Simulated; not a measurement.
# La2SiF2: a trial structure relaxed, part 2 of 4

Where does this trial cell of La2SiF2 go when cell and atoms are let free?

DFT PBE, scalar-relativistic, plane waves, PAW. The steps go on from the part before.

## (3) Coarse relaxation

input.yaml reads:

```yaml
crystal:
  lattice:
    - [4.98968171, 0.0, 0.0]
    - [-2.49484086, 4.32119112, 0.0]
    - [0.0, 0.0, 5.07198464]
  atoms:
    - { symbol: La, position: [0.33333333, 0.66666667, 0.0] }
    - { symbol: La, position: [0.66666667, 0.33333333, 0.0] }
    - { symbol: Si, position: [0.0, 0.0, 0.0] }
    - { symbol: F, position: [0.0, 0.0, 0.63785041] }
    - { symbol: F, position: [0.0, 0.0, 0.36214959] }
basis:
  ecutwfc: 420
kpoints:
  mp_grid: { grid: [6, 6, 4] }
hamiltonian:
  xc: pbe
scf:
  occupations: { method: gaussian, width: 0.1 }
  lower_state_search: "off"
output:
  forces: true
  stress: true
  eigenvalues: true
relax:
  adjacent_minimum: "off"
  f_tol: 0.04
  max_steps: 70
  cell: { stress_tol: 0.4 }
```

Launch:

```sh
> dft run input.yaml --threads 1 --pin off --max-ram 2560MiB --backend cpu --events-out ev --progress --plain --runs-dir out
```

Log:

```text
Warning: RAYON_NUM_THREADS=1 ignored (pool sized by the plan → 1); use --threads N
Engine: dft, aarch64-unknown-linux-gnu
Pseudopotentials: kind: paw
Pseudopotential: La, paw, valence charge 11, recommended cutoff 420 eV (normal), La.paw
Pseudopotential: Si, paw, valence charge 4, recommended cutoff 420 eV (normal), Si.paw
Pseudopotential: F, paw, valence charge 7, recommended cutoff 420 eV (normal), F.paw
Functional definition: PBE
  parameter kappa = 0.804
  parameter beta = 0.06672455060314922
  exchange = pbe_x(kappa = kappa, mu = beta*pi^2/3)
  correlation = pbe_c(beta = beta)
Crystal: 5 atoms, lattice volume = 109.359 Å³
Basis set: ecut = 420 eV, 2159 PW (Γ), exchange–correlation on 72×72×72 points (8 copies of the dense FFT grid, shifted against one another)
Bands: 25, of which v1, the nominal top of the filled ones, is band 20 counted from 1 (19 counted from 0)
Symmetry: 24 space group operations
Space group: P6/mmm (ITA 191), of the structure as read, at distance tolerance 4.8e-5 Å
k-points: 21 of 144
Non-local potential: La, projectors of the file, l = 0: 3, l = 1: 2, l = 2: 2, l = 3: 3
Non-local potential: Si, projectors of the file, l = 0: 2, l = 1: 2, l = 2: 2
Non-local potential: F, projectors of the file, l = 0: 2, l = 1: 2, l = 2: 1
PAW form: soft (Blöchl's): semilocal exchange-correlation on the pseudo side does not see the compensation charge
PAW one-centre angular grid: La, 590 points (default); XC on 64 Gauss nodes
PAW one-centre angular grid: Si, 110 points (default); XC on 64 Gauss nodes
PAW one-centre angular grid: F, 110 points (default); XC on 64 Gauss nodes
Initial density: superposition of atomic densities (neutral atoms: chi_scale 0, normalization atom), corrected by the library's trained network
Initial wavefunctions: pseudopotential atomic-orbital guess
Functional: x = pbe(κ = 0.804, μ = 0.2195149727645171), c = pbe(β = 0.06672455060314922)
SCF iter   1: F=—  HF=-14744.485199 eV  |F-HF|=—  |Δ(HF+E_count)|=         —  Δρ=1.20e-2  dr2=1.04e-1  ethr=1.77e-3  ⟨swp⟩=6.1  Hψ=2528  notcnv=0
preconditioner: auto → LDOS  [metal: Δε(μ)=0.056 eV  Ē_g=10.207 eV  σ=0.100 eV  W_gap=0.30  n_scr=20 (ndim 8)  ℏωp=20.1 eV  f_vac=0.037  D(μ)=5.76/eV (n_scr^D=58)  β→1.0]
SCF iter   2: F=—  HF=-14744.476703 eV  |F-HF|=—  |Δ(HF+E_count)|=   8.50e-3  Δρ=4.75e-3  dr2=2.51e-2  ethr=2.61e-4  ⟨swp⟩=4.1  Hψ=1361  notcnv=0  defer=2
SCF iter   3: F=—  HF=-14744.474672 eV  |F-HF|=—  |Δ(HF+E_count)|=   2.03e-3  Δρ=1.36e-3  dr2=3.01e-3  ethr=6.27e-5  ⟨swp⟩=3.2  Hψ=1145  notcnv=0
SCF iter   4: F=—  HF=-14744.474773 eV  |F-HF|=—  |Δ(HF+E_count)|=   1.01e-4  Δρ=5.30e-4  dr2=3.10e-4  ethr=7.53e-6  ⟨swp⟩=2.8  Hψ=963  notcnv=0
SCF iter   5: F=—  HF=-14744.474926 eV  |F-HF|=—  |Δ(HF+E_count)|=   1.53e-4  Δρ=1.66e-4  dr2=5.19e-5  ethr=7.74e-7  ⟨swp⟩=3.0  Hψ=989  notcnv=0
SCF iter   6: F=—  HF=-14744.474451 eV  |F-HF|=—  |Δ(HF+E_count)|=   4.75e-4  Δρ=8.46e-5  dr2=8.35e-6  ethr=1.30e-7  ⟨swp⟩=2.0  Hψ=749  notcnv=0
SCF iter   7: F=—  HF=-14744.474452 eV  |F-HF|=—  |Δ(HF+E_count)|=   1.04e-6  Δρ=1.51e-5  dr2=1.87e-7  ethr=2.09e-8  ⟨swp⟩=2.0  Hψ=703  notcnv=0
SCF iter   8: F=-14744.474452 eV  HF=-14744.474452 eV  |F-HF|=2.24e-8  |Δ(HF+E_count)|=   3.04e-7  Δρ=3.59e-6  dr2=5.78e-9  ethr=2.50e-10  ⟨swp⟩=8.2  Hψ=2745  notcnv=0
SCF 1 converged in 8 iterations: F = -14744.474452 eV  dr2 = 5.78e-9
relax step   1: F+E_penalty+E_count = -14744.47445246 eV  Δ(F+E_penalty+E_count) = +0.000e0 eV  max|allowed force component| = 1.857e1 eV/Å  Δτ_max = 0.0000 Å  P = +28.379 GPa  Ω = 109.359 Å³  (8 SCF iters, dr2 threshold 1.00e-7 eV, accepted)
Crystal: 5 atoms, lattice volume = 122.372 Å³
Basis set: ecut = 420 eV, 2435 PW (Γ), exchange–correlation on 72×72×72 points (8 copies of the dense FFT grid, shifted against one another)
Initial density: handed on by an earlier stage of this run
Initial wavefunctions: those handed on with the density
SCF iter   1: F=—  HF=-14751.476588 eV  |F-HF|=—  |Δ(HF+E_count)|=         —  Δρ=6.18e-2  dr2=8.28e0  ethr=3.10e-3  ⟨swp⟩=11.0  Hψ=3073  notcnv=0
preconditioner: auto → LDOS  [metal: Δε(μ)=0.014 eV  Ē_g=10.749 eV  σ=0.100 eV  W_gap=0.08  n_scr=20 (ndim 8)  ℏωp=19.0 eV  f_vac=0.161  D(μ)=5.10/eV (n_scr^D=40)  β→1.0]
SCF iter   2: F=—  HF=-14749.308888 eV  |F-HF|=—  |Δ(HF+E_count)|=    2.17e0  Δρ=4.87e-2  dr2=1.97e0  ethr=3.10e-3  ⟨swp⟩=4.3  Hψ=1572  notcnv=0  defer=2
SCF iter   3: F=—  HF=-14749.095275 eV  |F-HF|=—  |Δ(HF+E_count)|=   2.14e-1  Δρ=1.43e-2  dr2=3.22e-1  ethr=3.10e-3  ⟨swp⟩=3.1  Hψ=1232  notcnv=0  defer=2
SCF iter   4: F=—  HF=-14749.069908 eV  |F-HF|=—  |Δ(HF+E_count)|=   2.54e-2  Δρ=2.63e-3  dr2=1.65e-2  ethr=8.04e-4  ⟨swp⟩=2.7  Hψ=990  notcnv=0  defer=2
SCF iter   5: F=—  HF=-14749.076626 eV  |F-HF|=—  |Δ(HF+E_count)|=   6.72e-3  Δρ=1.46e-3  dr2=3.24e-3  ethr=4.13e-5  ⟨swp⟩=2.0  Hψ=842  notcnv=0  defer=2
SCF iter   6: F=—  HF=-14749.078122 eV  |F-HF|=—  |Δ(HF+E_count)|=   1.50e-3  Δρ=4.92e-4  dr2=5.28e-4  ethr=8.09e-6  ⟨swp⟩=2.0  Hψ=864  notcnv=0  defer=2
SCF iter   7: F=—  HF=-14749.078392 eV  |F-HF|=—  |Δ(HF+E_count)|=   2.70e-4  Δρ=3.27e-4  dr2=2.90e-4  ethr=1.32e-6  ⟨swp⟩=2.5  Hψ=1014  notcnv=0  defer=2
SCF iter   8: F=—  HF=-14749.077173 eV  |F-HF|=—  |Δ(HF+E_count)|=   1.22e-3  Δρ=9.85e-5  dr2=1.42e-5  ethr=7.24e-7  ⟨swp⟩=2.0  Hψ=740  notcnv=0  defer=2
SCF iter   9: F=—  HF=-14749.077191 eV  |F-HF|=—  |Δ(HF+E_count)|=   1.82e-5  Δρ=2.42e-5  dr2=5.08e-7  ethr=3.55e-8  ⟨swp⟩=2.0  Hψ=863  notcnv=0  defer=2
SCF iter  10: F=-14749.077193 eV  HF=-14749.077192 eV  |F-HF|=8.54e-8  |Δ(HF+E_count)|=   1.16e-6  Δρ=7.57e-6  dr2=5.69e-8  ethr=1.25e-9  ⟨swp⟩=10.0  Hψ=3157  notcnv=0
the search or the solves at the SCF's close seem to have found levels that the self-consistency loop had missed (the run counts 1). By its estimate they hold under 1e-12 electrons; where the run keeps them, the occupations were computed again with them
SCF 2 converged in 10 iterations: F = -14749.077193 eV  dr2 = 5.69e-8
relax step   2: F+E_penalty+E_count = -14749.07719254 eV  Δ(F+E_penalty+E_count) = -4.603e0 eV  max|allowed force component| = 8.754e0 eV/Å  Δτ_max = 0.1019 Å  P = +11.508 GPa  Ω = 122.372 Å³  energy of the carried Pulay correction = -1.739e-2 eV  (10 SCF iters, dr2 threshold 5.00e-7 eV, accepted)
Crystal: 5 atoms, lattice volume = 132.329 Å³
Basis set: ecut = 420 eV, 2593 PW (Γ), exchange–correlation on 72×72×72 points (8 copies of the dense FFT grid, shifted against one another)
SCF iter   1: F=—  HF=-14751.297826 eV  |F-HF|=—  |Δ(HF+E_count)|=         —  Δρ=2.71e-2  dr2=1.82e0  ethr=3.10e-3  ⟨swp⟩=11.9  Hψ=3083  notcnv=0
preconditioner: auto → LDOS  [metal: Δε(μ)=0.023 eV  Ē_g=10.115 eV  σ=0.100 eV  W_gap=0.13  n_scr=20 (ndim 8)  ℏωp=18.3 eV  f_vac=0.202  D(μ)=7.57/eV (n_scr^D=70)  β→1.0]
SCF iter   2: F=—  HF=-14750.758970 eV  |F-HF|=—  |Δ(HF+E_count)|=   5.39e-1  Δρ=1.67e-2  dr2=2.79e-1  ethr=3.10e-3  ⟨swp⟩=2.7  Hψ=1135  notcnv=0
SCF iter   3: F=—  HF=-14750.712255 eV  |F-HF|=—  |Δ(HF+E_count)|=   4.67e-2  Δρ=6.15e-3  dr2=5.91e-2  ethr=6.98e-4  ⟨swp⟩=2.6  Hψ=1197  notcnv=0  defer=2
SCF iter   4: F=—  HF=-14750.725257 eV  |F-HF|=—  |Δ(HF+E_count)|=   1.30e-2  Δρ=2.17e-3  dr2=1.18e-2  ethr=1.48e-4  ⟨swp⟩=2.0  Hψ=807  notcnv=0  defer=2
SCF iter   5: F=—  HF=-14750.727423 eV  |F-HF|=—  |Δ(HF+E_count)|=   2.17e-3  Δρ=6.88e-4  dr2=1.84e-3  ethr=2.95e-5  ⟨swp⟩=2.0  Hψ=790  notcnv=0  defer=2
SCF iter   6: F=—  HF=-14750.728488 eV  |F-HF|=—  |Δ(HF+E_count)|=   1.07e-3  Δρ=3.62e-4  dr2=2.55e-4  ethr=4.61e-6  ⟨swp⟩=2.0  Hψ=922  notcnv=0  defer=2
SCF iter   7: F=—  HF=-14750.728026 eV  |F-HF|=—  |Δ(HF+E_count)|=   4.62e-4  Δρ=1.51e-4  dr2=5.85e-5  ethr=6.37e-7  ⟨swp⟩=2.0  Hψ=842  notcnv=0  defer=2
SCF iter   8: F=—  HF=-14750.728078 eV  |F-HF|=—  |Δ(HF+E_count)|=   5.19e-5  Δρ=4.34e-5  dr2=4.21e-6  ethr=1.46e-7  ⟨swp⟩=2.0  Hψ=829  notcnv=0  defer=2
SCF iter   9: F=-14750.728085 eV  HF=-14750.728084 eV  |F-HF|=4.68e-7  |Δ(HF+E_count)|=   5.99e-6  Δρ=1.56e-5  dr2=3.18e-7  ethr=1.25e-9  ⟨swp⟩=8.1  Hψ=3677  notcnv=0
SCF 3 converged in 9 iterations: F = -14750.728085 eV  dr2 = 3.18e-7
relax step   3: F+E_penalty+E_count = -14750.72808482 eV  Δ(F+E_penalty+E_count) = -1.651e0 eV  max|allowed force component| = 2.519e0 eV/Å  Δτ_max = 0.1034 Å  P = +4.252 GPa  Ω = 132.329 Å³  energy of the carried Pulay correction = -2.945e-2 eV  (9 SCF iters, dr2 threshold 5.00e-7 eV, accepted)
[... from here on, the SCF cycles and remarks between the steps are left out ...]
relax step   4: F+E_penalty+E_count = -14751.06708739 eV  Δ(F+E_penalty+E_count) = -3.390e-1 eV  max|allowed force component| = 1.479e0 eV/Å  Δτ_max = 0.0346 Å  P = +0.947 GPa  Ω = 139.900 Å³  energy of the carried Pulay correction = -3.798e-2 eV  (9 SCF iters, dr2 threshold 5.00e-7 eV, accepted)
relax step   5: F+E_penalty+E_count = -14751.25327112 eV  Δ(F+E_penalty+E_count) = -1.862e-1 eV  max|allowed force component| = 9.657e-2 eV/Å  Δτ_max = 0.0765 Å  P = -0.218 GPa  Ω = 145.235 Å³  energy of the carried Pulay correction = -4.369e-2 eV  (9 SCF iters, dr2 threshold 5.00e-7 eV, accepted)
relax step   6: F+E_penalty+E_count = -14751.25590005 eV  Δ(F+E_penalty+E_count) = -2.629e-3 eV  max|allowed force component| = 4.352e-2 eV/Å  Δτ_max = 0.0113 Å  P = -0.026 GPa  Ω = 145.162 Å³  energy of the carried Pulay correction = -4.361e-2 eV  (6 SCF iters, dr2 threshold 5.00e-7 eV, accepted)
relax step   7: F+E_penalty+E_count = -14751.25646187 eV  Δ(F+E_penalty+E_count) = -5.618e-4 eV  max|allowed force component| = 4.393e-3 eV/Å  Δτ_max = 0.0036 Å  P = +0.012 GPa  Ω = 144.932 Å³  energy of the carried Pulay correction = -4.337e-2 eV  (6 SCF iters, dr2 threshold 1.18e-7 eV, accepted)
relax step   8: F+E_penalty+E_count = -14751.56637081 eV  Δ(F+E_penalty+E_count) = -3.099e-1 eV  max|allowed force component| = 6.183e-2 eV/Å  Δτ_max = 0.0000 Å  P = +2.757 GPa  Ω = 144.932 Å³  stress off target by 4.47e0 GPa  SCF on the basis re-selected at this cell (its energy is not comparable with the rows above)  (8 SCF iters)
relax step   9: F+E_penalty+E_count = -14751.69444551 eV  Δ(F+E_penalty+E_count) = -1.281e-1 eV  max|allowed force component| = 1.734e-2 eV/Å  Δτ_max = 0.0339 Å  P = +1.264 GPa  Ω = 153.309 Å³  energy of the carried Pulay correction = -1.121e-2 eV  (8 SCF iters, dr2 threshold 5.00e-7 eV, accepted)
relax step  10: F+E_penalty+E_count = -14751.74057918 eV  Δ(F+E_penalty+E_count) = -4.613e-2 eV  max|allowed force component| = 7.917e-2 eV/Å  Δτ_max = 0.0516 Å  P = +0.442 GPa  Ω = 161.523 Å³  energy of the carried Pulay correction = -2.855e-2 eV  (8 SCF iters, dr2 threshold 5.00e-7 eV, accepted)
relax step  11: F+E_penalty+E_count = -14751.73810232 eV  Δ(F+E_penalty+E_count) = +2.477e-3 eV  max|allowed force component| = 4.938e-2 eV/Å  Δτ_max = 0.0248 Å  P = -0.251 GPa  Ω = 166.743 Å³  energy of the carried Pulay correction = -4.046e-2 eV  (8 SCF iters, dr2 threshold 5.00e-7 eV, accepted)
relax step  12: F+E_penalty+E_count = -14751.74195871 eV  Δ(F+E_penalty+E_count) = -3.856e-3 eV  max|allowed force component| = 9.511e-3 eV/Å  Δτ_max = 0.0027 Å  P = -0.013 GPa  Ω = 165.446 Å³  energy of the carried Pulay correction = -3.752e-2 eV  (7 SCF iters, dr2 threshold 1.52e-7 eV, accepted)
relax step  13: F+E_penalty+E_count = -14751.81049857 eV  Δ(F+E_penalty+E_count) = -6.854e-2 eV  max|allowed force component| = 1.022e-2 eV/Å  Δτ_max = 0.0000 Å  P = +0.415 GPa  Ω = 165.446 Å³  stress off target by 9.67e-1 GPa  SCF on the basis re-selected at this cell (its energy is not comparable with the rows above)  (8 SCF iters)
relax step  14: F+E_penalty+E_count = -14751.83042270 eV  Δ(F+E_penalty+E_count) = -1.992e-2 eV  max|allowed force component| = 7.092e-3 eV/Å  Δτ_max = 0.0437 Å  P = +0.190 GPa  Ω = 171.905 Å³  energy of the carried Pulay correction = -6.788e-3 eV  (8 SCF iters, dr2 threshold 5.00e-7 eV, accepted)
relax step  15: F+E_penalty+E_count = -14751.83029842 eV  Δ(F+E_penalty+E_count) = +1.243e-4 eV  max|allowed force component| = 1.836e-3 eV/Å  Δτ_max = 0.0462 Å  P = +0.034 GPa  Ω = 178.453 Å³  energy of the carried Pulay correction = -1.651e-2 eV  (8 SCF iters, dr2 threshold 4.79e-7 eV, accepted)
Basis set: ecut = 420 eV, 3473 PW (Γ), exchange–correlation on 72×72×96 points (8 copies of the dense FFT grid, shifted against one another)
iter 1 solved again at ethr=7.96e-7 eV; its pass at ethr=3.10e-3 eV (dr2=3.18e-4 eV) is discarded
SCF iter   1: F=—  HF=-14751.856670 eV  |F-HF|=—  |Δ(HF+E_count)|=         —  Δρ=7.29e-4  dr2=1.55e-4  ethr=7.96e-7  ⟨swp⟩=5.1  Hψ=4295  notcnv=0
preconditioner: auto → LDOS  [metal: Δε(μ)=0.010 eV  Ē_g=9.605 eV  σ=0.100 eV  W_gap=0.06  n_scr=22 (ndim 8)  ℏωp=15.7 eV  f_vac=0.350  D(μ)=7.83/eV (n_scr^D=60)  β→1.0]
SCF iter   2: F=—  HF=-14751.857965 eV  |F-HF|=—  |Δ(HF+E_count)|=   1.29e-3  Δρ=3.18e-4  dr2=9.29e-5  ethr=3.86e-7  ⟨swp⟩=2.7  Hψ=982  notcnv=0
SCF iter   3: F=—  HF=-14751.857598 eV  |F-HF|=—  |Δ(HF+E_count)|=   3.66e-4  Δρ=6.14e-5  dr2=3.59e-6  ethr=2.32e-7  ⟨swp⟩=2.0  Hψ=901  notcnv=0
SCF iter   4: F=—  HF=-14751.857606 eV  |F-HF|=—  |Δ(HF+E_count)|=   7.31e-6  Δρ=9.26e-6  dr2=2.68e-7  ethr=8.98e-9  ⟨swp⟩=2.0  Hψ=917  notcnv=0
SCF iter   5: F=—  HF=-14751.857606 eV  |F-HF|=—  |Δ(HF+E_count)|=   1.70e-7  Δρ=4.88e-6  dr2=9.50e-8  ethr=6.71e-10  ⟨swp⟩=2.0  Hψ=800  notcnv=0
SCF iter   6: F=—  HF=-14751.857606 eV  |F-HF|=—  |Δ(HF+E_count)|=   1.36e-8  Δρ=1.26e-6  dr2=5.33e-9  ethr=2.37e-10  ⟨swp⟩=2.5  Hψ=872  notcnv=0
SCF iter   7: F=-14751.857606 eV  HF=-14751.857606 eV  |F-HF|=7.00e-10  |Δ(HF+E_count)|=   8.29e-9  Δρ=4.19e-7  dr2=3.61e-10  ethr=8.00e-12  ⟨swp⟩=7.9  Hψ=2346  notcnv=0
SCF 16 converged in 7 iterations: F = -14751.857606 eV  dr2 = 3.61e-10
relax step  16: F+E_penalty+E_count = -14751.85760584 eV  Δ(F+E_penalty+E_count) = -2.731e-2 eV  max|allowed force component| = 7.670e-3 eV/Å  Δτ_max = 0.0000 Å  P = +0.147 GPa  Ω = 178.453 Å³  stress off target by 3.94e-1 GPa  SCF on the basis re-selected at this cell (its energy is not comparable with the rows above)  (7 SCF iters)
basis re-selected at this cell: Δ(F+E_penalty+E_count) = -2.731e-2 eV, ΔP = +0.112 GPa vs the last step (what re-selecting the basis moved, of the pressure what is left beyond the Pulay correction that the steps carried, after the strain that the cell walked since its last selection, with what the two solves' SCF thresholds leave and, on support functions, any second-order correction that the steps lacked; it is no measure of the basis error at this ecutwfc). The dense FFT grid was sized anew with the basis: this SCF ran on 36×36×48 points, the steps before it on 36×36×45, so part of this shift can come from that change (see relax.cell in the input reference). This SCF's stress stands 3.94e-1 GPa from its target on what of the cell is left free (relax.cell.stress_tol is 4.00e-1 GPa) and its largest allowed force component is 7.67e-3 eV/Å (relax.f_tol is 4.00e-2 eV/Å): within both
SCF converged after 7 iterations
Free energy (F): -14751.857606 eV
Harris-Foulkes:  -14751.857606 eV  (|F-HF|=7.00e-10)
Internal energy: -14751.818686 eV  (E = F + TS)
E sigma→0 (E₀):  -14751.838146 eV
Entropy (-TS):   -0.038920 eV (-7.784 meV/atom)
Fermi energy:    4.718337 eV
--- Per-component energies (eV) ---
  E_band       = -321.118816
  E_kinetic    = 845.940200
  E_local      = -3460.108184  (includes V_loc(G=0)·N_el)
  E_nonlocal   = 363.552817
  E_hartree    = 1369.224377
  E_xc         = -494.761433
  E_vxc        = -548.275057  (∫ρ·V_xc dr)
  E_paw        = -11746.557736  (= ΣΔE_a)
  E_vpaw       = -260.680976  (= ΣTr[D̂ρ^β])
  E_aug_tail   = 0.004100  (compensation charges beyond the density's cutoff)
  E_ewald      = -1629.112827
  E_smearing   = -0.038920  (= −TS)
  E_closure    = -0.000000  (closes the sum)
  Σ components = -14751.857606   (vs F -14751.857606, Δ=0.00e0)
--- Forces (eV/Å), atoms counted from 1 ---
  atom   1  La     0.00000000    -0.00000000     0.00000000
  atom   2  La    -0.00000000     0.00000000    -0.00000000
  atom   3  Si     0.00000000    -0.00000000     0.00000000
  atom   4  F     -0.00000000    -0.00000000    -0.00766988
  atom   5  F      0.00000000     0.00000000     0.00766988
  max |Σ_I F_I| component: 9.25e-18 eV/Å
--- Stress (GPa, compression-positive) ---
        0.023277       0.000000      -0.000000
        0.000000       0.023277      -0.000000
       -0.000000      -0.000000       0.393678
  P = ⅓ Tr σ = 0.1467 GPa (1.467 kbar)
--- Band table (eV; the first three rows and the last of 21) ---
  k-point 0: bands = ["-28.5760", "-27.8861", "-19.0397", "-18.9676", "-13.0342", "-13.0342", "-12.4524", "-11.8121", "-11.1847", "-11.1847", "-3.6399", "-1.4833", "-0.5766", "-0.5766", "-0.2814", "-0.2814", "1.3671", "3.7433", "3.7433", "4.6790", "4.7245", "4.7245", "5.7342", "5.9927", "6.1411"]
  k-point 1: bands = ["-28.5760", "-27.8861", "-19.0341", "-18.9733", "-13.0342", "-13.0342", "-12.4526", "-11.8122", "-11.1847", "-11.1847", "-3.6060", "-1.5717", "-0.5624", "-0.5624", "-0.2983", "-0.2983", "1.4589", "3.7477", "3.7477", "4.7147", "4.7147", "4.8598", "5.7384", "5.9927", "6.1208"]
  k-point 2: bands = ["-28.5760", "-27.8860", "-19.0272", "-18.9804", "-13.0342", "-13.0342", "-12.4527", "-11.8123", "-11.1847", "-11.1847", "-3.5701", "-1.6593", "-0.5460", "-0.5460", "-0.3173", "-0.3173", "1.5481", "3.7520", "3.7520", "4.7050", "4.7050", "5.1698", "5.7575", "5.9724", "5.9927"]
  k-point 20: bands = ["-28.2443", "-28.2443", "-19.0336", "-18.9784", "-13.3514", "-12.1467", "-12.1467", "-12.1128", "-12.1128", "-10.7243", "-3.3431", "-1.6844", "-0.5334", "-0.5334", "-0.3398", "-0.3398", "1.7114", "4.1326", "4.3923", "4.3923", "4.6987", "4.6987", "5.7180", "5.7180", "5.8980"]
--- Relaxed structure (13 steps of the walk, 13 accepted, 3 SCFs on fresh bases) ---
  F+E_penalty+E_count = -14751.85760584 eV   max|allowed force component| = 7.670e-3 eV/Å   (the final SCF, on the basis selected at the relaxed cell)
  cell:  # Å, volume = 178.4529 Å³
    - [5.3712096411159225, 3.107481985974783e-9, 2.1435023788659125e-33]
    - [-2.6856048232491196, 4.651603996704545, -1.0717511905069237e-33]
    - [3.813002631848315e-33, 0.0, 7.142475808741452]
  atoms:
    - { symbol: La, position: [0.3333333333333332, 0.6666666666666666, 5.472330376700218e-19] }
    - { symbol: La, position: [0.6666666666666665, 0.33333333333333326, 5.472330376700214e-19] }
    - { symbol: Si, position: [1.677339295427423e-33, -5.94259084350774e-36, 5.472330376700215e-19] }
    - { symbol: F, position: [-4.077663224980645e-34, -1.6193556967850322e-34, 0.7407047993435963] }
    - { symbol: F, position: [-6.926676601728335e-34, 1.9461981388997325e-34, 0.2592952006564039] }
```

Run time: 85 s. Hardware: 1 thread of Arm Neoverse V2, shared host; peak memory 0.44 GiB.

Relaxation path:

| step | energy from step 1 (eV/cell) | largest force component (eV/Å) | pressure (GPa) | volume (Å³) |
| --- | --- | --- | --- | --- |
| 1 | 0.0000 | 18.5683 | 28.38 | 109.36 |
| 2 | -4.6027 | 8.7541 | 11.51 | 122.37 |
| 3 | -6.2536 | 2.5193 | 4.25 | 132.33 |
| 4 | -6.5926 | 1.4794 | 0.95 | 139.90 |
| 5 | -6.7788 | 0.0966 | -0.22 | 145.24 |
| 6 | -6.7814 | 0.0435 | -0.03 | 145.16 |
| 7 | -6.7820 | 0.0044 | 0.01 | 144.93 |
| 8 | -7.0919 | 0.0618 | 2.76 | 144.93 |
| 9 | -7.2200 | 0.0173 | 1.26 | 153.31 |
| 10 | -7.2661 | 0.0792 | 0.44 | 161.52 |
| 11 | -7.2636 | 0.0494 | -0.25 | 166.74 |
| 12 | -7.2675 | 0.0095 | -0.01 | 165.45 |
| 13 | -7.3360 | 0.0102 | 0.41 | 165.45 |
| 14 | -7.3560 | 0.0071 | 0.19 | 171.91 |
| 15 | -7.3558 | 0.0018 | 0.03 | 178.45 |
| 16 | -7.3832 | 0.0077 | 0.15 | 178.45 |

Step 1 is the start. Steps 8, 13, 16 each repeat the geometry before them on a plane-wave basis chosen anew, so the energy can jump there without any move. The walk judges its steps with a correction for the finite basis (Pulay term) that this column leaves out, so accepted steps can climb here and lower ones be refused.

|  | before | after | change |
| --- | --- | --- | --- |
| a (Å) | 4.990 | 5.371 | +7.6 % |
| b (Å) | 4.990 | 5.371 | +7.6 % |
| c (Å) | 5.072 | 7.142 | +40.8 % |
| volume (Å³/atom) | 21.87 | 35.69 | +63.2 % |
| shortest distance (Å) | 1.398 | 1.852 | +32.4 % |
| space group (0.01 Å) | P6/mmm | P6/mmm | same |

The end holds layers, chains or molecules that no bond joins, and this functional has no dispersion term, so the space between them comes out too large.

Forces and stress were held to the start's 24 operations: a distortion of lower symmetry was not tested.

(Continued in part 3 of 4.)
